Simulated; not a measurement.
**Li2B: a trial structure relaxed**

The task: take a trial cell of Li2B to zero force and stress.

Computed with an electronic-structure code (DFT PBE, scalar-relativistic, plane waves, PAW, unless a step's input says otherwise).

## 1. Starting point

It takes space group I4_1/amd (No. 141, tetragonal). Conventional cell: a = 5.426 Å, b = 5.426 Å, c = 3.757 Å, α = 90.00°, β = 90.00°, γ = 90.00°. Li (site symmetry 2/m) is surrounded by 2 B at 1.96 Å and 4 Li at 2.14 Å. Around B (site symmetry -4m2) lie 4 Li at 1.96 Å.

As a file:

```cif
data_structure
_symmetry_space_group_name_H-M 'I4_1/amd:1'
_symmetry_Int_Tables_number 141
_cell_length_a 5.4257
_cell_length_b 5.4257
_cell_length_c 3.7570
_cell_angle_alpha 90.000
_cell_angle_beta 90.000
_cell_angle_gamma 90.000
_cell_volume 110.60
loop_
_atom_site_label
_atom_site_type_symbol
_atom_site_symmetry_multiplicity
_atom_site_Wyckoff_symbol
_atom_site_fract_x
_atom_site_fract_y
_atom_site_fract_z
_atom_site_occupancy
Li1 Li 8 d 0.00000 0.75000 0.62500 1
B1 B 4 a 0.00000 0.00000 0.00000 1
```

Recipe of the guess: 4-, 6-connected net, elements by coordination (I4_1/amd, No. 141). The dimensions are guesses.

## 2. Probe: one point on a coarse mesh

input.yaml

```yaml
crystal:
  lattice:
    - [-2.71286276, 2.71286276, 1.87849601]
    - [2.71286276, -2.71286276, 1.87849601]
    - [2.71286276, 2.71286276, -1.87849601]
  atoms:
    - { symbol: Li, position: [0.375, 0.625, 0.75] }
    - { symbol: Li, position: [0.375, 0.125, 0.75] }
    - { symbol: Li, position: [0.375, 0.625, 0.25] }
    - { symbol: Li, position: [0.875, 0.625, 0.25] }
    - { symbol: B, position: [0.0, 0.0, 0.0] }
    - { symbol: B, position: [0.75, 0.25, 0.5] }
basis:
  ecutwfc: 420
kpoints:
  mp_grid: { grid: [6, 6, 6] }
hamiltonian:
  xc: pbe
scf:
  occupations: { method: gaussian, width: 0.1 }
  lower_state_search: "off"
output:
  forces: true
  stress: true
  eigenvalues: true
```

Run with:

```
$ dft run input.yaml --threads 1 --pin off --max-ram 2048MiB --backend cpu --events-out ev --progress --plain --runs-dir out
```

The log of the run, cut to the lines that bear on the results:

```text
Warning: RAYON_NUM_THREADS=1 ignored (pool sized by the plan → 1); use --threads N
[...]
Pseudopotentials: kind: paw
Pseudopotential: Li, paw, valence charge 3, recommended cutoff 420 eV (normal), Li.paw
Pseudopotential: B, paw, valence charge 3, recommended cutoff 420 eV (normal), B.paw
Functional definition: PBE
[...]
Crystal: 6 atoms, lattice volume = 55.300 Å³
Basis set: ecut = 420 eV, 1055 PW (Γ), exchange–correlation on 60×60×60 points (8 copies of the dense FFT grid, shifted against one another)
Bands: 15, of which v1, the nominal top of the filled ones, is band 9 counted from 1 (8 counted from 0)
Symmetry: 16 space group operations
Space group: I41/amd (ITA 141), of the structure as read, at distance tolerance 3.8e-5 Å
[...]
Fermi energy:    5.090268 eV
[...]
--- Forces (eV/Å), atoms counted from 1 ---
  atom   1  Li     0.00000000    -0.00000000    -0.00000000
  atom   2  Li     0.00000000    -0.00000000     0.00000000
  atom   3  Li     0.00000000    -0.00000000     0.00000000
  atom   4  Li     0.00000000    -0.00000000    -0.00000000
  atom   5  B      0.00000000     0.00000000     0.00000000
  atom   6  B     -0.00000000     0.00000000    -0.00000000
[...]
--- Stress (GPa, compression-positive) ---
       18.111283       0.000000       0.000000
        0.000000      18.111283       0.000000
        0.000000       0.000000      22.424745
  P = ⅓ Tr σ = 19.5491 GPa (195.491 kbar)
--- Band table (eV; the first three rows and the last of 30) ---
  k-point 0: bands = ["-40.7270", "-40.4895", "-40.4895", "-40.3178", "-3.1883", "1.1505", "4.4874", "4.4874", "4.8076", "6.2069", "6.7493", "7.4419", "7.4419", "8.2569", "11.3310"]
[...]
```

It took 1.7 s on 1 thread of Arm Neoverse V1, shared host; peak memory 0.3 GiB.

Read-out: pressure 19.5 GPa, largest force 0.00 eV/Å, gap on this mesh none (metal). A cheap, loose relaxation comes first.

(Part 1 of 3 ends here.)
